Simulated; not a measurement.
# A two-dimensional sheet of InP of the honeycomb type: a line through an energy map, part 2 of 2

Aim: follow the energy of a two-dimensional sheet of InP of the honeycomb type (2 atoms in the cell) along one coordinate, buckling: height of In1 above P2, with the other held at lattice constant a of the sheet (both vectors scaled alike) = 3.935 Å.

DFT r2SCAN, scalar-relativistic, plane waves, PAW. Earlier steps stand in the parts before.

### Step 6. The run at (3.935 Å, 0.429 Å)

File input.yaml:

```yaml
crystal:
  lattice:
    - [3.935, 0.0, 0.0]
    - [-1.9675, 3.4078099639, 0.0]
    - [0.0, 0.0, 28.0]
  atoms:
    - { symbol: In, position: [0.3333333333, 0.6666666667, 0.5076607143] }
    - { symbol: P, position: [0.6666666667, 0.3333333333, 0.4923392857] }
  periodic: [true, true, false]
basis:
  ecutwfc: 500
kpoints:
  mp_grid: { grid: [9, 9, 1] }
hamiltonian:
  xc: r2scan
scf:
  occupations: { method: gaussian, width: 0.02 }
output:
  forces: true
  stress: true
  eigenvalues: true
```

On the command line:

```sh
> dft run input.yaml --threads 1 --pin off --max-ram 3072MiB --backend cpu --events-out ev --progress --plain --runs-dir out
```

Output, cut to the lines that bear on the results:

```text
Warning: RAYON_NUM_THREADS=1 ignored (pool sized by the plan → 1); use --threads N
[...]
Pseudopotentials: kind: paw
Pseudopotential: In, paw, valence charge 13, recommended cutoff 500 eV (meta_gga), In.paw
Pseudopotential: P, paw, valence charge 5, recommended cutoff 500 eV (meta_gga), P.paw
Functional definition: r2SCAN
[...]
Crystal: 2 atoms, lattice volume = 375.473 Å³
Basis set: ecut = 500 eV, 9505 PW (Γ), exchange–correlation on 120×120×864 points (64 copies of the dense FFT grid, shifted against one another)
Bands: 13, of which v1, the nominal top of the filled ones, is band 9 counted from 1 (8 counted from 0)
Symmetry: 6 space group operations
Space group: P3m1 (ITA 156), of the structure as read, at distance tolerance 7.2e-5 Å
k-points: 12 of 81 (time reversal used)
[...]
SCF iter   1: F=—  HF=-6370.296850 eV  |F-HF|=—  |Δ(HF+E_count)|=         —  Δρ=2.56e-3  dr2=2.42e-2  dr2_τ=1.99e-2  ethr=1.77e-3  ⟨swp⟩=12.5  Hψ=1574  notcnv=0
[...]
SCF iter   8: F=-6370.308194 eV  HF=-6370.308194 eV  |F-HF|=9.40e-9  |Δ(HF+E_count)|=   4.84e-9  Δρ=1.76e-6  dr2=1.48e-8  dr2_τ=6.12e-10  ethr=5.56e-10  ⟨swp⟩=13.0  Hψ=1022  notcnv=0
[...]
SCF converged after 8 iterations
Free energy (F): -6370.308194 eV
[...]
E sigma→0 (E₀):  -6370.308194 eV
Fermi energy:    -3.864784 eV
[...]
--- Forces (eV/Å), atoms counted from 1 ---
  atom   1  In     0.00000000    -0.00000000     0.57520641
  atom   2  P      0.00000000     0.00000000    -0.57511748
[...]
--- 2D stress c σ (N/m, compression-positive) ---
        7.949756       0.000000       0.000000
        0.000000       7.949756       0.000000
        0.000000       0.000000       0.000000
  P = ½ c Tr σ = 7.9498 N/m
--- Band table (eV; the first three rows and the last of 12) ---
  k-point 0: bands = ["-20.0828", "-19.9085", "-19.9085", "-19.6134", "-19.6134", "-16.4284", "-7.6925", "-5.0979", "-5.0979", "-2.5898", "-1.0873 (-1.0877°)", "-0.1927", "0.3961"]
[...]
  ° read free of the cell's end (the report's vacuum.weakly_bound_levels)
```

Wall time 16 s (1 thread of Intel Xeon Platinum 8488C (Sapphire Rapids), shared host); peak memory 1.3 GiB.

From the log: gap on the mesh 2.47 eV; ionisation potential 4.55 eV (top face), 5.65 eV (bottom face); electron affinity 2.08 eV (top face), 3.18 eV (bottom face).

### Step 7. Grid point (3.935 Å, 0.571 Å)

Changes to input.yaml since step 6:

```diff
@@ -6,4 +6,4 @@
   atoms:
-    - { symbol: In, position: [0.3333333333, 0.6666666667, 0.5076607143] }
-    - { symbol: P, position: [0.6666666667, 0.3333333333, 0.4923392857] }
+    - { symbol: In, position: [0.3333333333, 0.6666666667, 0.5101964286] }
+    - { symbol: P, position: [0.6666666667, 0.3333333333, 0.4898035714] }
   periodic: [true, true, false]
```

On the command line:

```sh
> dft run input.yaml --threads 1 --pin off --max-ram 3072MiB --backend cpu --events-out ev --progress --plain --runs-dir out
```

Output, cut to the lines that bear on the results:

```text
[...]
SCF converged after 8 iterations
Free energy (F): -6370.381358 eV
[...]
E sigma→0 (E₀):  -6370.381358 eV
Fermi energy:    -3.877117 eV
[...]
--- Forces (eV/Å), atoms counted from 1 ---
  atom   1  In     0.00000000    -0.00000000     0.42004140
  atom   2  P      0.00000000     0.00000000    -0.42009537
[...]
--- 2D stress c σ (N/m, compression-positive) ---
        6.672738       0.000000       0.000000
        0.000000       6.672738       0.000000
        0.000000       0.000000       0.000000
  P = ½ c Tr σ = 6.6727 N/m
--- Band table (eV; the first three rows and the last of 12) ---
  k-point 0: bands = ["-19.8812", "-19.7320", "-19.7320", "-19.4847", "-19.4847", "-16.3094", "-7.7448", "-4.9276", "-4.9276", "-2.6128 (-2.6128°)", "-1.2258 (-1.2262°)", "-0.3551", "0.3912"]
[...]
  ° read free of the cell's end (the report's vacuum.weakly_bound_levels)
```

It took 17 s on 1 thread of Intel Xeon Platinum 8488C (Sapphire Rapids), shared host; peak memory 1.3 GiB.

Read from this run: gap on the mesh 2.10 eV; ionisation potential 4.23 eV (top face), 5.62 eV (bottom face); electron affinity 2.13 eV (top face), 3.52 eV (bottom face).

### Step 8. Point (3.935 Å, 0.714 Å)

File input.yaml:

```yaml
crystal:
  lattice:
    - [3.935, 0.0, 0.0]
    - [-1.9675, 3.4078099639, 0.0]
    - [0.0, 0.0, 28.0]
  atoms:
    - { symbol: In, position: [0.3333333333, 0.6666666667, 0.51275] }
    - { symbol: P, position: [0.6666666667, 0.3333333333, 0.48725] }
  periodic: [true, true, false]
basis:
  ecutwfc: 500
kpoints:
  mp_grid: { grid: [9, 9, 1] }
hamiltonian:
  xc: r2scan
scf:
  occupations: { method: gaussian, width: 0.02 }
output:
  forces: true
  stress: true
  eigenvalues: true
  write_density: true
  write_potential: true
  elf: true
  volumetric_format: npy
```

On the command line:

```sh
> dft run input.yaml --threads 1 --pin off --max-ram 3072MiB --backend cpu --events-out ev --progress --plain --runs-dir out
```

Output:

```text
[... 36 lines left out ...]
SCF 1 converged in 8 iterations: F = -6370.417722 eV  dr2 = 8.42e-8
WARN: The output density's exchange-correlation potential varies sharply where the density is thin. Do not read a vacuum level from v_tot or v_xc, or from such a field of the output density. On a cell that repeats whose density bears no net charge and no dipole along the vacuum's axis use v_es (v_loc + v_h of the components); under efield.dipole_correction with no amplitude use v_es + v_field, which holds any external_charges[].barrier, or the levels of the report's work_function block, which leave it out; under a non-zero efield.amplitude the vacuum is tilted and has no level; on a cell that repeats and bears such a dipole with no correction it is tilted too, and efield.dipole_correction with no amplitude gives each side of its ramp a level where efield: is served; in a cell that repeats whose density bears a net charge (total_charge, or a fill off its count) it is curved and has none; of a slab under crystal.periodic whose density bears no net charge use v_es, which has a level on each side, short of where the two are joined; of another it falls or rises all the way out and has none; of a slab beside external_charges read slab_vacuum_level instead, which it has where they leave it neutral. The grid or the basis barely resolves most such structure, and the values can differ between equally converged runs; as a rule a tighter scf.convergence.dr2_threshold does not remove it. Where the density itself ripples (under the LDA too) a higher basis.ecutwfc lessens it. The files hold the spikes' plane waves up to the density's cutoff. Files: v_tot_of_output_density and the like, and their columns of v_z.tsv (output.write_potential); v_xc_of_output_density and the like, and their columns of v_comp_z.tsv (output.write_potential_components). Measured: with its Gaussian average of σ = 0.25 Å subtracted twice, the exchange-correlation potential is over 0.1 eV at 259 of the grid points where the equally averaged density (valence and model cores) is under 1e-3 e/Å³, and 0.164 eV at the most among them, at an averaged density of 9.4e-4 e/Å³. The input density's (outcome.potential() and, of a run that writes arrays, v_tot and v_xc) is over 0.1 eV, so measured, at 265 points of its own thin density, 0.168 eV at the most. See output.write_potential in the manual, Limitations
SCF converged after 8 iterations
Free energy (F): -6370.417722 eV
Harris-Foulkes:  -6370.417722 eV  (|F-HF|=6.43e-8)
Internal energy: -6370.417722 eV  (E = F + TS)
E sigma→0 (E₀):  -6370.417722 eV
Fermi energy:    -3.875146 eV
--- Per-component energies (eV) ---
  E_band       = -268.293344
  E_kinetic    = 314.451002
  E_local      = -15038.134879  (includes V_loc(G=0)·N_el)
  E_nonlocal   = 401.669148
  E_hartree    = 7267.822568
  E_xc         = -259.504713
  E_vxc        = -172.423271  (∫ρ·V_xc dr)
  E_paw        = -4760.057015  (= ΣΔE_a)
  E_vpaw       = -320.261239  (= ΣTr[D̂ρ^β])
  E_aug_tail   = 0.000008  (compensation charges beyond the density's cutoff)
  E_vtau       = 10.754318  (kinetic-family band-sum trace: ∫τ·v_τ [+ j·A + Jᵃ·Aᵃ] dr)
  E_ewald      = 5702.461455
  E_core_change = 0.874704  (= ΣΔE_core)
  E_smearing   = -0.000000  (= −TS)
  E_closure    = -0.000000  (closes the sum)
  Σ components = -6370.417722   (vs F -6370.417722, Δ=0.00e0)
--- Forces (eV/Å), atoms counted from 1 ---
  atom   1  In    -0.00000000    -0.00000000     0.05533352
  atom   2  P      0.00000000     0.00000000    -0.05518411
  max |Σ_I F_I| component: 1.49e-4 eV/Å
--- 2D stress c σ (N/m, compression-positive) ---
        5.270694       0.000000       0.000000
       -0.000000       5.270694       0.000000
        0.000000       0.000000       0.000000
  P = ½ c Tr σ = 5.2707 N/m
--- Band table (eV; the first three rows and the last of 12) ---
  k-point 0: bands = ["-19.6567", "-19.5353", "-19.5353", "-19.3297", "-19.3297", "-16.1359", "-7.8213", "-4.7124", "-4.7124", "-2.7166 (-2.7166°)", "-1.2542 (-1.2548°)", "-0.4953", "0.2782"]
  k-point 1: bands = ["-19.6666", "-19.5262", "-19.5240", "-19.3349", "-19.3258", "-15.9944", "-7.7327", "-5.6795", "-4.9772", "-2.4713 (-2.4713°)", "-0.7801 (-0.7875°)", "-0.2948", "0.4050"]
  k-point 2: bands = ["-19.6992", "-19.4985", "-19.4973", "-19.3465", "-19.3119", "-15.5834", "-7.9643", "-6.7772", "-5.5365", "-2.2794", "-0.7589 (-0.7590°)", "0.0003", "0.6652"]
  k-point 11: bands = ["-19.7457", "-19.4786", "-19.4324", "-19.3426", "-19.3030", "-13.9060", "-10.4799", "-8.2829", "-5.3638", "-3.0038", "0.2347", "1.9815", "2.3333"]
  ° read free of the cell's end (the report's vacuum.weakly_bound_levels)
```

Wall time 20 s (1 thread of Intel Xeon Platinum 8488C (Sapphire Rapids), shared host); peak memory 1.3 GiB.

Read from this run: gap on the mesh 1.67 eV; ionisation potential 3.89 eV (top face), 5.54 eV (bottom face); electron affinity 2.21 eV (top face), 3.86 eV (bottom face).

Density in a lattice plane of the grid's cell (edges 3.94 and 28.00 Å, at 0.333 of the third edge), which holds P.

Ten even steps from ' ' (0.00 e/Å³) to '@' (0.72 e/Å³):
```
            
            
            
            
            
            
            
            
            
==--==@@==@@
      ::==::
            
            
            
            
            
            
            
            
            
```
Columns run along the first of these edges and rows up along the second, over one cell in 6 and 20 even steps from the bottom left corner. Atoms in the plane (fractional): P at (0.67, 0.49).

ELF in the same plane.

Ten even steps from '0' (0.00) to '9' (0.92):
```
000000
000000
000000
000000
000000
000000
000000
000000
323444
525808
404999
000131
000000
000000
000000
000000
000000
000000
000000
000000
```
Columns run along the first of these edges and rows up along the second, over one cell in 6 and 20 even steps from the bottom left corner. Atoms in the plane (fractional): P at (0.67, 0.49).

Both are smooth fields of the valence electrons: close to the nuclei they are not physical.

Maxima of ELF outside the ion cores: 0.92 beside P, off the lines to its neighbours, 1.0 Å from P; 0.88 on the P–In line, 0.8 Å from P.

### Step 9. Grid point (3.935 Å, 0.857 Å)

File input.yaml:

```yaml
crystal:
  lattice:
    - [3.935, 0.0, 0.0]
    - [-1.9675, 3.4078099639, 0.0]
    - [0.0, 0.0, 28.0]
  atoms:
    - { symbol: In, position: [0.3333333333, 0.6666666667, 0.5153035714] }
    - { symbol: P, position: [0.6666666667, 0.3333333333, 0.4846964286] }
  periodic: [true, true, false]
basis:
  ecutwfc: 500
kpoints:
  mp_grid: { grid: [9, 9, 1] }
hamiltonian:
  xc: r2scan
scf:
  occupations: { method: gaussian, width: 0.02 }
output:
  forces: true
  stress: true
  eigenvalues: true
```

On the command line:

```sh
> dft run input.yaml --threads 1 --pin off --max-ram 3072MiB --backend cpu --events-out ev --progress --plain --runs-dir out
```

Output, cut to the lines that bear on the results:

```text
[...]
SCF converged after 8 iterations
Free energy (F): -6370.388577 eV
[...]
E sigma→0 (E₀):  -6370.388577 eV
Fermi energy:    -3.851640 eV
[...]
--- Forces (eV/Å), atoms counted from 1 ---
  atom   1  In    -0.00000000    -0.00000000    -0.48880348
  atom   2  P      0.00000000     0.00000000     0.48880072
[...]
--- 2D stress c σ (N/m, compression-positive) ---
        3.886219       0.000000       0.000000
        0.000000       3.886219       0.000000
        0.000000       0.000000       0.000000
  P = ½ c Tr σ = 3.8862 N/m
--- Band table (eV; the first three rows and the last of 12) ---
  k-point 0: bands = ["-19.4338", "-19.3390", "-19.3390", "-19.1635", "-19.1635", "-15.9065", "-7.9217", "-4.4593", "-4.4593", "-2.9080 (-2.9080°)", "-1.1838 (-1.1862°)", "-0.5903", "0.1704"]
[...]
  ° read free of the cell's end (the report's vacuum.weakly_bound_levels)
```

Run time: 18 s. Hardware: 1 thread of Intel Xeon Platinum 8488C (Sapphire Rapids), shared host; peak memory 1.3 GiB.

From the log: gap on the mesh 1.22 eV; ionisation potential 3.52 eV (top face), 5.39 eV (bottom face); electron affinity 2.31 eV (top face), 4.18 eV (bottom face).

### Step 10. A run with other settings

Changes to input.yaml since step 9:

```diff
@@ -10,3 +10,3 @@
 basis:
-  ecutwfc: 500
+  ecutwfc: "20 eV"
 kpoints:
@@ -17,5 +17,6 @@
   occupations: { method: gaussian, width: 0.02 }
+  max_iter: 75
 output:
   forces: true
+  eigenvalues: true
   stress: true
-  eigenvalues: true
```

On the command line:

```sh
> dft run input.yaml --threads 1 --pin off --max-ram 3072MiB --backend cpu --events-out ev --progress --plain --runs-dir out
```

Output, cut to the lines that bear on the results:

```text
Warning: basis.ecutwfc = 20 eV is below the records' recommended 500 eV, and the density's cutoff is lower with it unless basis.ecutrho_ratio is high enough to keep the records' density cutoff: compare with a run at a higher cutoff
Warning: RAYON_NUM_THREADS=1 ignored (pool sized by the plan → 1); use --threads N
[...]
[... 4 set-up lines as earlier in the session ...]
[...]
Crystal: 2 atoms, lattice volume = 375.473 Å³
Basis set: ecut = 20 eV, 99 PW (Γ), exchange–correlation on 32×32×180 points (64 copies of the dense FFT grid, shifted against one another)
Bands: 13, of which v1, the nominal top of the filled ones, is band 9 counted from 1 (8 counted from 0)
[... 2 set-up lines as earlier in the session ...]
k-points: 12 of 81 (time reversal used)
[...]
SCF iter   1: F=—  HF=-6125.829432 eV  |F-HF|=—  |Δ(HF+E_count)|=         —  Δρ=3.08e-1  dr2=1.78e3  dr2_τ=7.49e0  ethr=1.77e-3  ⟨swp⟩=8.9  Hψ=1089  notcnv=0
[...]
SCF iter  17: F=-5645.357979 eV  HF=-5645.357979 eV  |F-HF|=4.56e-9  |Δ(HF+E_count)|=   7.50e-8  Δρ=6.02e-7  dr2=5.06e-9  dr2_τ=1.43e-12  ethr=5.56e-10  ⟨swp⟩=25.3  Hψ=2494  notcnv=0
[...]
SCF converged after 17 iterations
Free energy (F): -5645.357979 eV
[...]
E sigma→0 (E₀):  -5645.357217 eV
Entropy (-TS):   -0.001524 eV (-0.762 meV/atom)
Fermi energy:    -21.096016 eV
[...]
--- Forces (eV/Å), atoms counted from 1 ---
  atom   1  In     0.00000000    -0.00000000    67.93221329
  atom   2  P     -0.00000000     0.00000000   -67.98343711
[...]
--- 2D stress c σ (N/m, compression-positive) ---
      287.568763       0.000000       0.000000
        0.000000     287.568763       0.000000
        0.000000       0.000000       0.000000
  P = ½ c Tr σ = 287.5688 N/m
--- Band table (eV; the first three rows and the last of 12) ---
  k-point 0: bands = ["-91.7691", "-61.4544", "-61.4544", "-55.4743", "-47.9844", "-42.8315", "-42.8315", "-32.9054", "-28.5005", "-21.3541", "-21.3541", "-20.7262", "-15.4198"]
[...]
```

Wall time 2.2 s (1 thread of Intel Xeon Platinum 8488C (Sapphire Rapids), shared host); peak memory 0.33 GiB.

### Step 11. Can this result be trusted?

The program finished normally, with warnings (cutoff below recommended, net force over tolerance, slab electrons at coulomb cutoff). It gives a largest force of 68.0 eV/Å, far from the sound run.

The suspect setting: basis.ecutwfc is 20 eV. The basis cutoff is far too low: the plane waves can't represent the orbitals near the cores. The potentials' recommended cutoff is 500 eV.

To undo it: set basis.ecutwfc to 500.

| run | ending | energy change | gap (eV) | force (eV/Å) | cycles | time |
| --- | --- | --- | --- | --- | --- | --- |
| step 9 | converged | 0 | 1.22 | 0.49 | 8 | 18 s |
| altered | converged | +362.52 eV/atom | 0.00 | 67.98 | 17 | 2.2 s |

Changing the cutoff moves the energy by +362.52 eV/atom, and the gap on the mesh closes (it was 1.22 eV) and the largest force goes from 0.49 to 67.98 eV/Å. The lower cutoff gives the higher energy: the smaller basis describes the state less well. The log warns that the cutoff is under what these potentials recommend, so the shift is basis error. Cost: 17 SCF cycles against 8, 2.2 s against 18 s.

### Step 12. Results

What follows sums up all 2 parts.

```
buckling: height of In1 above P2 (Å)  step  energy (meV/atom)  slope (meV/atom per Å)  band gap on the k-mesh (eV)
                               0.000     3                137                       0                         2.63
                               0.143     4                126                    −155                         2.65
                               0.286     5                 95                    −263                         2.62
                               0.429     6                 55                    −288                         2.47
                               0.571     7                 18                    −210                         2.10
                               0.714     8                  0                     −28                         1.67
                               0.857     9                 15                     244                         1.22
                               1.000     –                 73                     578                         0.74
```

Energies count from the lowest point of the line. Rows without a step come from runs not printed here or follow by symmetry. Slopes come from the forces (and the stress, where the cell changes), not from differences of energies.

```
                                             run                                       outcome
step 10, run with ecutwfc 20 eV (against step 9)  converged, 17 SCF cycles; not a sound result
```

What this shows: The lowest point of the line is at 0.714 Å. A fit to energies and slopes at the lowest point and its two neighbours puts the minimum at 0.7304 Å, with a curvature of about 1700 meV/atom per Å². The well is lopsided: two grid steps out, the energy rises by 55 meV/atom towards smaller values and 73 meV/atom towards larger ones. The highest point computed, at 0.000 Å, lies 137 meV/atom above the lowest. This is one cut through a surface in two coordinates; the map's lowest point lies off it.

These are semilocal Kohn-Sham gaps, which aren't the measured quantity. Such gaps usually fall short of the measured ones.
